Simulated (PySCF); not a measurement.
# C3H7Ga: NMR shifts at several levels of theory

How much do the NMR shifts of C3H7Ga (`C=C[CH2][GaH2]`) depend on the level of theory, and what does each level cost?

Computed with PySCF 2.14.0, with density-fitted response routines of our own, on a single molecule in the gas phase. Atoms are numbered from 0 throughout.

1 further run of the same task is left out (for a known fault of the program). Runs told in other sessions of the task aren't counted.

**1. The starting structure**

11 atoms, charge 0, multiplicity 1; geometry from: PBE0-D3(BJ)/def2-SVP.

Bonds of the start (Å): C0–C1 1.36, C1–C2 1.47, C2–Ga3 2.02, C0–H4 1.09, C0–H5 1.09, C1–H6 1.10, C2–H7 1.10, C2–H8 1.09, Ga3–H9 1.56, Ga3–H10 1.56.

**2. Shielding tensors: HF/pcSseg-2**

The job: settings as JSON, then the geometry in Å.

```
{"job": {"kind": "nmr", "xc": "HF", "basis": "pcSseg-2", "pop": false}, "charge": 0, "multiplicity": 1}
C     -1.118682     0.938532    -0.077362
C     -0.736143    -0.133202     0.666028
C      0.048730    -1.274897     0.172610
Ga     1.481378     0.140409     0.042786
H     -1.053310     0.930982    -1.170098
H     -1.583316     1.809337     0.389863
H     -0.855872    -0.054672     1.754659
H     -0.211448    -1.622034    -0.834974
H      0.167319    -2.096024     0.885634
H      2.180872     0.652651     1.344163
H      1.718635     0.683154    -1.404010
```

Method: GIAO HF/pcSseg-2 NMR shielding, non-relativistic, gas phase.

Command:

```bash
$ OMP_NUM_THREADS=1 python probes_run.py task.json out
```

One launch serves the whole session: the jobs run in the order shown.

The program printed:

```text
final grid: 84520 points
cycle   1  E = -2040.8733819170  dE = -8.449e-02  |g| = 6.258e-01  |ddm| = 2.162e+00
cycle   2  E = -2040.9194403879  dE = -4.606e-02  |g| = 4.529e-01  |ddm| = 4.192e-01
cycle   3  E = -2040.9326250017  dE = -1.318e-02  |g| = 7.411e-02  |ddm| = 1.394e-01
cycle   4  E = -2040.9340875586  dE = -1.463e-03  |g| = 1.274e-02  |ddm| = 8.332e-02
cycle   5  E = -2040.9341540623  dE = -6.650e-05  |g| = 4.619e-03  |ddm| = 1.715e-02
cycle   6  E = -2040.9341638167  dE = -9.754e-06  |g| = 1.348e-03  |ddm| = 5.477e-03
cycle   7  E = -2040.9341656019  dE = -1.785e-06  |g| = 4.978e-04  |ddm| = 3.130e-03
cycle   8  E = -2040.9341657627  dE = -1.607e-07  |g| = 1.410e-04  |ddm| = 8.937e-04
cycle   9  E = -2040.9341657807  dE = -1.806e-08  |g| = 5.272e-05  |ddm| = 3.124e-04
cycle  10  E = -2040.9341657828  dE = -2.084e-09  |g| = 1.849e-05  |ddm| = 1.149e-04
cycle  11  E = -2040.9341657831  dE = -3.156e-10  |g| = 6.845e-06  |ddm| = 4.254e-05
converged SCF energy = -2040.9341657831

GIAO shielding tensors (ppm)
atom      isotropic    diamagn.    paramagn.     s11        s22        s33       span
  0 C       81.734     253.580    -171.846    -32.913    108.744    169.372    202.285
  1 C       47.209     252.477    -205.269    -83.163     49.509    175.279    258.441
  2 C      176.424     241.983     -65.559    154.225    172.858    202.189     47.964
  3 Ga    1743.533    2639.230    -895.697   1574.700   1617.406   2038.493    463.793
  4 H       26.985      32.851      -5.866     22.437     24.970     33.547     11.110
  5 H       26.649      30.742      -4.093     23.167     25.081     31.699      8.533
  6 H       25.491      31.208      -5.717     22.138     26.379     27.957      5.819
  7 H       30.011      29.993       0.018     25.406     26.598     38.029     12.623
  8 H       29.907      28.776       1.131     25.760     26.239     37.723     11.963
  9 H       28.344      29.578      -1.234     21.706     22.971     40.355     18.649
 10 H       28.221      30.095      -1.874     21.779     23.391     39.493     17.715
```

Wall time 18 s (1 thread of Arm Neoverse V1, shared host); peak memory 1.1 GiB.

Shifts follow as δ = σ(reference) − σ, with reference shieldings (ppm) from runs at the same level and on the same kind of geometry: 1H TMS 31.68, 13C TMS 191.5, 71Ga GaH4- 1831. The references are single molecules in the gas phase. Shifts against hydride references such as AlH4− lie on their own scale. Atoms listed in one row are averaged.

```csv
atoms,environment,σ (ppm),δ (ppm)
C1,alkene CH,47.2,144.3
C0,terminal =CH2 carbon,81.7,109.7
C2,allylic sp3 CH2 bonded to Ga,176.4,15.1
H6,hydrogen on an alkene CH,25.49,6.19
H5,hydrogen on a terminal =CH2 carbon,26.65,5.03
H4,hydrogen on a terminal =CH2 carbon,26.98,4.70
"H9, H10",hydrogen on a Ga bonded to C,28.28,3.40
"H7, H8",hydrogen on an allylic sp3 CH2 bonded to Ga,29.96,1.72
Ga3,"Ga bonded to C, 2 H",1744,87
```

**3. Nuclear shieldings: LDA/pcSseg-2**

Same as in step 2 but for these lines:

```diff
@@ -1,2 +1,2 @@
-{"job": {"kind": "nmr", "xc": "HF", "basis": "pcSseg-2", "pop": false}, "charge": 0, "multiplicity": 1}
+{"job": {"kind": "nmr", "xc": "LDA", "basis": "pcSseg-2", "pop": false}, "charge": 0, "multiplicity": 1}
 C     -1.118682     0.938532    -0.077362
```

Level: GIAO LDA/pcSseg-2 NMR shielding, non-relativistic, gas phase.

The program printed:

```text
coarse grid: 40264 points
cycle   1  E = -2039.0998737081  dE = -3.262e-01  |g| = 1.640e+00  |ddm| = 2.444e+00
cycle   2  E = -2038.5022344481  dE =  5.976e-01  |g| = 2.766e+00  |ddm| = 1.467e+00
cycle   3  E = -2039.2744783110  dE = -7.722e-01  |g| = 2.812e-01  |ddm| = 1.284e+00
cycle   4  E = -2039.2910806132  dE = -1.660e-02  |g| = 1.841e-01  |ddm| = 4.504e-01
cycle   5  E = -2039.3007538072  dE = -9.673e-03  |g| = 6.188e-02  |ddm| = 1.672e-01
cycle   6  E = -2039.3016493579  dE = -8.956e-04  |g| = 2.460e-02  |ddm| = 5.721e-02
cycle   7  E = -2039.3017978931  dE = -1.485e-04  |g| = 5.972e-03  |ddm| = 1.983e-02
cycle   8  E = -2039.3018072882  dE = -9.395e-06  |g| = 1.476e-03  |ddm| = 6.167e-03
final grid: 84520 points
cycle   9  E = -2039.3018016581  dE =  6.312e-07  |g| = 2.258e-03  |ddm| = 5.595e-03
cycle  10  E = -2039.3017989009  dE =  2.757e-06  |g| = 4.026e-03  |ddm| = 4.599e-03
cycle  11  E = -2039.3018028906  dE = -3.990e-06  |g| = 4.439e-04  |ddm| = 2.853e-03
cycle  12  E = -2039.3018029289  dE = -3.828e-08  |g| = 1.381e-04  |ddm| = 3.688e-04
cycle  13  E = -2039.3018029342  dE = -5.308e-09  |g| = 2.144e-05  |ddm| = 1.094e-04
cycle  14  E = -2039.3018029343  dE = -1.442e-10  |g| = 2.145e-06  |ddm| = 2.165e-05
converged SCF energy = -2039.3018029343

GIAO shielding tensors (ppm)
atom      isotropic    diamagn.    paramagn.     s11        s22        s33       span
  0 C       64.542     253.336    -188.793    -34.370     72.345    155.651    190.021
  1 C       39.464     252.081    -212.616    -68.921     25.682    161.632    230.554
  2 C      148.730     245.772     -97.041    116.581    153.001    176.609     60.028
  3 Ga    1491.976    2639.642   -1147.666   1237.115   1368.106   1870.707    633.592
  4 H       26.014      31.177      -5.163     21.222     24.223     32.595     11.373
  5 H       25.553      30.181      -4.628     22.324     24.558     29.778      7.454
  6 H       24.585      30.700      -6.115     21.438     24.871     27.446      6.007
  7 H       28.630      29.585      -0.955     24.324     25.058     36.507     12.183
  8 H       28.233      29.018      -0.785     24.603     25.169     34.925     10.322
  9 H       26.660      27.921      -1.261     19.831     21.150     39.000     19.169
 10 H       26.380      28.135      -1.755     19.891     21.504     37.745     17.854
```

Run time: 39 s. Hardware: 1 thread of Arm Neoverse V1, shared host; peak memory 0.93 GiB.

In short: δ C1 140.8, C0 115.7, C2 31.6, Ga3 169, H6 6.19, H5 5.22 ppm.

**4. Shielding tensors: PBE/pcSseg-2**

Same as in step 3 but for these lines:

```diff
@@ -1,2 +1,2 @@
-{"job": {"kind": "nmr", "xc": "LDA", "basis": "pcSseg-2", "pop": false}, "charge": 0, "multiplicity": 1}
+{"job": {"kind": "nmr", "xc": "PBE", "basis": "pcSseg-2", "pop": false}, "charge": 0, "multiplicity": 1}
 C     -1.118682     0.938532    -0.077362
```

Method: GIAO PBE/pcSseg-2 NMR shielding, non-relativistic, gas phase.

The program printed:

```text
coarse grid: 40264 points
cycle   1  E = -2042.7895049303  dE = -3.269e-01  |g| = 1.530e+00  |ddm| = 2.261e+00
cycle   2  E = -2042.2783557462  dE =  5.111e-01  |g| = 2.569e+00  |ddm| = 1.419e+00
cycle   3  E = -2042.9530032174  dE = -6.746e-01  |g| = 2.398e-01  |ddm| = 1.198e+00
cycle   4  E = -2042.9639728940  dE = -1.097e-02  |g| = 1.668e-01  |ddm| = 3.929e-01
cycle   5  E = -2042.9721250247  dE = -8.152e-03  |g| = 5.189e-02  |ddm| = 1.517e-01
cycle   6  E = -2042.9727616347  dE = -6.366e-04  |g| = 2.139e-02  |ddm| = 4.883e-02
cycle   7  E = -2042.9728763925  dE = -1.148e-04  |g| = 4.400e-03  |ddm| = 1.668e-02
cycle   8  E = -2042.9728815664  dE = -5.174e-06  |g| = 1.246e-03  |ddm| = 4.946e-03
final grid: 84520 points
cycle   9  E = -2042.9728997578  dE =  4.087e-07  |g| = 1.888e-03  |ddm| = 5.410e-03
cycle  10  E = -2042.9728979470  dE =  1.811e-06  |g| = 3.321e-03  |ddm| = 3.935e-03
cycle  11  E = -2042.9729006399  dE = -2.693e-06  |g| = 3.913e-04  |ddm| = 2.385e-03
cycle  12  E = -2042.9729006656  dE = -2.574e-08  |g| = 1.150e-04  |ddm| = 3.082e-04
cycle  13  E = -2042.9729006694  dE = -3.763e-09  |g| = 1.619e-05  |ddm| = 9.103e-05
cycle  14  E = -2042.9729006695  dE = -8.140e-11  |g| = 2.538e-06  |ddm| = 1.597e-05
converged SCF energy = -2042.9729006695

GIAO shielding tensors (ppm)
atom      isotropic    diamagn.    paramagn.     s11        s22        s33       span
  0 C       69.009     253.322    -184.312    -27.625     80.316    154.336    181.961
  1 C       43.438     252.401    -208.963    -62.457     33.560    159.212    221.668
  2 C      150.085     244.819     -94.734    120.127    153.544    176.584     56.457
  3 Ga    1539.065    2640.226   -1101.162   1324.211   1395.057   1897.925    573.714
  4 H       26.495      32.007      -5.512     21.797     24.759     32.929     11.132
  5 H       26.042      30.338      -4.296     22.740     25.068     30.316      7.576
  6 H       25.088      30.907      -5.819     22.043     25.340     27.881      5.838
  7 H       29.094      30.012      -0.918     25.005     25.558     36.718     11.713
  8 H       28.750      28.882      -0.132     25.183     25.736     35.332     10.149
  9 H       27.342      28.851      -1.509     20.596     21.919     39.512     18.916
 10 H       27.107      29.196      -2.089     20.684     22.288     38.349     17.665
```

Wall time 45 s (1 thread of Arm Neoverse V1, shared host); peak memory 0.84 GiB.

In short: δ C1 136.0, C0 110.4, C2 29.3, Ga3 138, H6 6.09, H5 5.14 ppm.

**5. NMR shieldings: BLYP/pcSseg-2**

Same as in step 4 but for these lines:

```diff
@@ -1,2 +1,2 @@
-{"job": {"kind": "nmr", "xc": "PBE", "basis": "pcSseg-2", "pop": false}, "charge": 0, "multiplicity": 1}
+{"job": {"kind": "nmr", "xc": "BLYP", "basis": "pcSseg-2", "pop": false}, "charge": 0, "multiplicity": 1}
 C     -1.118682     0.938532    -0.077362
```

With the program's defaults for keys left out, this is: GIAO BLYP/pcSseg-2 NMR shielding, non-relativistic, gas phase.

The program printed:

```text
coarse grid: 40264 points
cycle   1  E = -2043.2423054180  dE = -3.106e-01  |g| = 1.570e+00  |ddm| = 2.246e+00
cycle   2  E = -2042.6545564170  dE =  5.877e-01  |g| = 2.684e+00  |ddm| = 1.518e+00
cycle   3  E = -2043.4165011587  dE = -7.619e-01  |g| = 2.598e-01  |ddm| = 1.295e+00
cycle   4  E = -2043.4311363073  dE = -1.464e-02  |g| = 1.767e-01  |ddm| = 4.268e-01
cycle   5  E = -2043.4399874416  dE = -8.851e-03  |g| = 5.499e-02  |ddm| = 1.567e-01
cycle   6  E = -2043.4406746205  dE = -6.872e-04  |g| = 2.466e-02  |ddm| = 5.299e-02
cycle   7  E = -2043.4408289225  dE = -1.543e-04  |g| = 4.747e-03  |ddm| = 1.933e-02
cycle   8  E = -2043.4408350156  dE = -6.093e-06  |g| = 1.390e-03  |ddm| = 5.492e-03
final grid: 84520 points
cycle   9  E = -2043.4408320951  dE =  5.877e-07  |g| = 2.169e-03  |ddm| = 5.456e-03
cycle  10  E = -2043.4408294493  dE =  2.646e-06  |g| = 4.018e-03  |ddm| = 4.689e-03
cycle  11  E = -2043.4408332292  dE = -3.780e-06  |g| = 5.481e-04  |ddm| = 2.840e-03
cycle  12  E = -2043.4408332841  dE = -5.486e-08  |g| = 1.712e-04  |ddm| = 4.453e-04
cycle  13  E = -2043.4408332925  dE = -8.434e-09  |g| = 1.673e-05  |ddm| = 1.330e-04
cycle  14  E = -2043.4408332926  dE = -8.185e-11  |g| = 3.224e-06  |ddm| = 1.591e-05
converged SCF energy = -2043.4408332926

GIAO shielding tensors (ppm)
atom      isotropic    diamagn.    paramagn.     s11        s22        s33       span
  0 C       65.892     251.488    -185.596    -31.018     78.958    149.736    180.754
  1 C       38.404     250.655    -212.251    -68.689     30.042    153.858    222.547
  2 C      145.420     242.662     -97.242    115.662    148.579    172.020     56.359
  3 Ga    1525.262    2639.239   -1113.977   1312.323   1379.745   1883.717    571.394
  4 H       26.777      32.006      -5.229     22.136     25.056     33.139     11.003
  5 H       26.308      30.678      -4.370     23.038     25.371     30.516      7.478
  6 H       25.387      31.124      -5.737     22.362     25.699     28.102      5.740
  7 H       29.332      30.283      -0.951     25.426     25.843     36.726     11.300
  8 H       28.973      29.473      -0.500     25.533     26.102     35.284      9.751
  9 H       27.547      28.742      -1.196     20.836     22.157     39.647     18.812
 10 H       27.343      29.085      -1.742     20.940     22.552     38.538     17.598
```

It took 45 s on 1 thread of Arm Neoverse V1, shared host; peak memory 0.84 GiB.

This run: δ C1 136.6, C0 109.1, C2 29.6, Ga3 135, H6 5.99, H5 5.07 ppm.

**6. Nuclear shieldings: BP86/pcSseg-2**

Same as in step 5 but for these lines:

```diff
@@ -1,2 +1,2 @@
-{"job": {"kind": "nmr", "xc": "BLYP", "basis": "pcSseg-2", "pop": false}, "charge": 0, "multiplicity": 1}
+{"job": {"kind": "nmr", "xc": "BP86", "basis": "pcSseg-2", "pop": false}, "charge": 0, "multiplicity": 1}
 C     -1.118682     0.938532    -0.077362
```

Method: GIAO BP86/pcSseg-2 NMR shielding, non-relativistic, gas phase.

The program printed:

```text
coarse grid: 40264 points
cycle   1  E = -2043.5189916497  dE = -3.234e-01  |g| = 1.525e+00  |ddm| = 2.243e+00
cycle   2  E = -2043.0144642960  dE =  5.045e-01  |g| = 2.567e+00  |ddm| = 1.399e+00
cycle   3  E = -2043.6810297417  dE = -6.666e-01  |g| = 2.369e-01  |ddm| = 1.185e+00
cycle   4  E = -2043.6916165422  dE = -1.059e-02  |g| = 1.648e-01  |ddm| = 3.901e-01
cycle   5  E = -2043.6996842943  dE = -8.068e-03  |g| = 5.097e-02  |ddm| = 1.499e-01
cycle   6  E = -2043.7002942958  dE = -6.100e-04  |g| = 2.121e-02  |ddm| = 4.818e-02
cycle   7  E = -2043.7004081663  dE = -1.139e-04  |g| = 4.335e-03  |ddm| = 1.641e-02
cycle   8  E = -2043.7004129004  dE = -4.734e-06  |g| = 1.182e-03  |ddm| = 4.780e-03
final grid: 84520 points
cycle   9  E = -2043.7004133713  dE =  2.970e-07  |g| = 1.747e-03  |ddm| = 5.076e-03
cycle  10  E = -2043.7004119188  dE =  1.452e-06  |g| = 3.065e-03  |ddm| = 3.717e-03
cycle  11  E = -2043.7004141091  dE = -2.190e-06  |g| = 4.070e-04  |ddm| = 2.230e-03
cycle  12  E = -2043.7004141365  dE = -2.736e-08  |g| = 1.159e-04  |ddm| = 3.104e-04
cycle  13  E = -2043.7004141403  dE = -3.848e-09  |g| = 1.642e-05  |ddm| = 9.243e-05
cycle  14  E = -2043.7004141404  dE = -8.049e-11  |g| = 3.012e-06  |ddm| = 1.551e-05
converged SCF energy = -2043.7004141404

GIAO shielding tensors (ppm)
atom      isotropic    diamagn.    paramagn.     s11        s22        s33       span
  0 C       68.859     253.147    -184.288    -27.699     80.102    154.173    181.873
  1 C       43.498     252.136    -208.638    -62.177     33.631    159.041    221.218
  2 C      149.522     244.557     -95.035    119.563    153.315    175.689     56.126
  3 Ga    1530.285    2640.204   -1109.919   1312.962   1386.904   1890.990    578.028
  4 H       26.559      31.924      -5.365     21.878     24.831     32.968     11.090
  5 H       26.110      30.401      -4.292     22.817     25.137     30.375      7.558
  6 H       25.180      30.865      -5.685     22.156     25.419     27.966      5.810
  7 H       29.155      30.065      -0.910     25.111     25.619     36.734     11.624
  8 H       28.805      29.077      -0.272     25.261     25.816     35.337     10.076
  9 H       27.345      28.770      -1.425     20.590     21.928     39.517     18.926
 10 H       27.113      29.104      -1.991     20.687     22.295     38.358     17.670
```

Wall time 45 s (1 thread of Arm Neoverse V1, shared host); peak memory 0.84 GiB.

In short: δ C1 135.7, C0 110.3, C2 29.7, Ga3 134, H6 6.05, H5 5.12 ppm.

**7. Nuclear shieldings: OPBE/pcSseg-2**

Same as in step 6 but for these lines:

```diff
@@ -1,2 +1,2 @@
-{"job": {"kind": "nmr", "xc": "BP86", "basis": "pcSseg-2", "pop": false}, "charge": 0, "multiplicity": 1}
+{"job": {"kind": "nmr", "xc": "OPBE", "basis": "pcSseg-2", "pop": false}, "charge": 0, "multiplicity": 1}
 C     -1.118682     0.938532    -0.077362
```

Level: GIAO OPBE/pcSseg-2 NMR shielding, non-relativistic, gas phase.

The program printed:

```text
coarse grid: 40264 points
cycle   1  E = -2043.7997116935  dE = -3.977e-01  |g| = 1.136e+00  |ddm| = 2.288e+00
cycle   2  E = -2043.5257100508  dE =  2.740e-01  |g| = 1.812e+00  |ddm| = 1.181e+00
cycle   3  E = -2043.9063064424  dE = -3.806e-01  |g| = 1.859e-01  |ddm| = 9.524e-01
cycle   4  E = -2043.9122126087  dE = -5.906e-03  |g| = 1.026e-01  |ddm| = 2.626e-01
cycle   5  E = -2043.9154409308  dE = -3.228e-03  |g| = 3.365e-02  |ddm| = 1.034e-01
cycle   6  E = -2043.9157145543  dE = -2.736e-04  |g| = 1.368e-02  |ddm| = 3.126e-02
cycle   7  E = -2043.9157606505  dE = -4.610e-05  |g| = 3.105e-03  |ddm| = 1.047e-02
cycle   8  E = -2043.9157632950  dE = -2.645e-06  |g| = 8.393e-04  |ddm| = 3.621e-03
final grid: 84520 points
cycle   9  E = -2043.9158246329  dE =  3.588e-08  |g| = 1.154e-03  |ddm| = 5.443e-03
cycle  10  E = -2043.9158240722  dE =  5.607e-07  |g| = 1.932e-03  |ddm| = 2.561e-03
cycle  11  E = -2043.9158249655  dE = -8.933e-07  |g| = 3.235e-04  |ddm| = 1.482e-03
cycle  12  E = -2043.9158249834  dE = -1.788e-08  |g| = 8.784e-05  |ddm| = 2.517e-04
cycle  13  E = -2043.9158249856  dE = -2.257e-09  |g| = 1.025e-05  |ddm| = 7.061e-05
cycle  14  E = -2043.9158249857  dE = -2.956e-11  |g| = 4.283e-06  |ddm| = 1.156e-05
converged SCF energy = -2043.9158249857

GIAO shielding tensors (ppm)
atom      isotropic    diamagn.    paramagn.     s11        s22        s33       span
  0 C       77.214     255.624    -178.411    -16.540     88.314    159.867    176.407
  1 C       53.098     254.832    -201.734    -49.077     44.081    164.290    213.367
  2 C      156.967     246.998     -90.031    128.828    160.676    181.396     52.568
  3 Ga    1574.232    2643.364   -1069.131   1382.174   1419.525   1920.998    538.824
  4 H       26.452      32.688      -6.237     21.869     24.748     32.737     10.867
  5 H       26.054      29.988      -3.934     22.761     25.047     30.354      7.593
  6 H       25.014      30.866      -5.853     22.039     25.229     27.773      5.734
  7 H       29.094      29.940      -0.846     25.006     25.609     36.666     11.660
  8 H       28.848      27.866       0.982     25.241     25.710     35.593     10.352
  9 H       27.505      29.688      -2.183     20.857     22.166     39.491     18.635
 10 H       27.271      30.191      -2.919     20.927     22.525     38.362     17.435
```

Run time: 45 s. Hardware: 1 thread of Arm Neoverse V1, shared host; peak memory 0.84 GiB.

Key values: δ C1 131.3, C0 107.2, C2 27.4, Ga3 121, H6 6.19, H5 5.15 ppm.

**8. Shielding tensors: KT2/pcSseg-2**

Same as in step 7 but for these lines:

```diff
@@ -1,2 +1,2 @@
-{"job": {"kind": "nmr", "xc": "OPBE", "basis": "pcSseg-2", "pop": false}, "charge": 0, "multiplicity": 1}
+{"job": {"kind": "nmr", "xc": "KT2", "basis": "pcSseg-2", "pop": false}, "charge": 0, "multiplicity": 1}
 C     -1.118682     0.938532    -0.077362
```

Method: GIAO KT2/pcSseg-2 NMR shielding, non-relativistic, gas phase.

The program printed:

```text
coarse grid: 40264 points
cycle   1  E = -2053.5974889441  dE = -3.653e-01  |g| = 8.179e-01  |ddm| = 2.329e+00
cycle   2  E = -2053.3643137833  dE =  2.332e-01  |g| = 1.364e+00  |ddm| = 1.089e+00
cycle   3  E = -2053.6755789499  dE = -3.113e-01  |g| = 1.707e-01  |ddm| = 8.952e-01
cycle   4  E = -2053.6828501294  dE = -7.271e-03  |g| = 8.494e-02  |ddm| = 2.622e-01
cycle   5  E = -2053.6849890589  dE = -2.139e-03  |g| = 2.923e-02  |ddm| = 8.850e-02
cycle   6  E = -2053.6851994928  dE = -2.104e-04  |g| = 1.219e-02  |ddm| = 2.920e-02
cycle   7  E = -2053.6852370052  dE = -3.751e-05  |g| = 2.506e-03  |ddm| = 9.763e-03
cycle   8  E = -2053.6852387250  dE = -1.720e-06  |g| = 6.604e-04  |ddm| = 2.915e-03
final grid: 84520 points
cycle   9  E = -2053.6852333797  dE =  9.812e-08  |g| = 1.021e-03  |ddm| = 4.517e-03
cycle  10  E = -2053.6852326225  dE =  7.572e-07  |g| = 2.013e-03  |ddm| = 2.858e-03
cycle  11  E = -2053.6852336573  dE = -1.035e-06  |g| = 3.519e-04  |ddm| = 1.695e-03
cycle  12  E = -2053.6852336852  dE = -2.795e-08  |g| = 8.696e-05  |ddm| = 3.275e-04
cycle  13  E = -2053.6852336872  dE = -1.985e-09  |g| = 7.857e-06  |ddm| = 6.499e-05
cycle  14  E = -2053.6852336872  dE = -2.183e-11  |g| = 3.057e-06  |ddm| = 8.377e-06
converged SCF energy = -2053.6852336872

GIAO shielding tensors (ppm)
atom      isotropic    diamagn.    paramagn.     s11        s22        s33       span
  0 C       78.388     253.834    -175.445    -12.843     91.306    156.702    169.545
  1 C       55.173     252.439    -197.266    -43.184     47.694    161.010    204.195
  2 C      154.938     244.812     -89.874    126.461    156.589    181.765     55.304
  3 Ga    1596.831    2645.263   -1048.432   1386.473   1450.139   1953.881    567.408
  4 H       26.597      32.032      -5.434     21.911     24.798     33.084     11.173
  5 H       26.142      29.827      -3.686     22.583     24.975     30.866      8.284
  6 H       25.285      30.172      -4.887     22.178     25.249     28.427      6.249
  7 H       29.115      30.116      -1.002     24.942     25.475     36.927     11.984
  8 H       28.766      28.676       0.089     25.001     25.683     35.614     10.613
  9 H       27.446      28.934      -1.488     20.719     22.004     39.616     18.897
 10 H       27.220      29.284      -2.064     20.788     22.388     38.483     17.695
```

Run time: 45 s. Hardware: 1 thread of Arm Neoverse V1, shared host; peak memory 0.84 GiB.

This run: δ C1 127.1, C0 103.9, C2 27.3, Ga3 123, H6 5.89, H5 5.04 ppm.

[end of part 1 of 2]
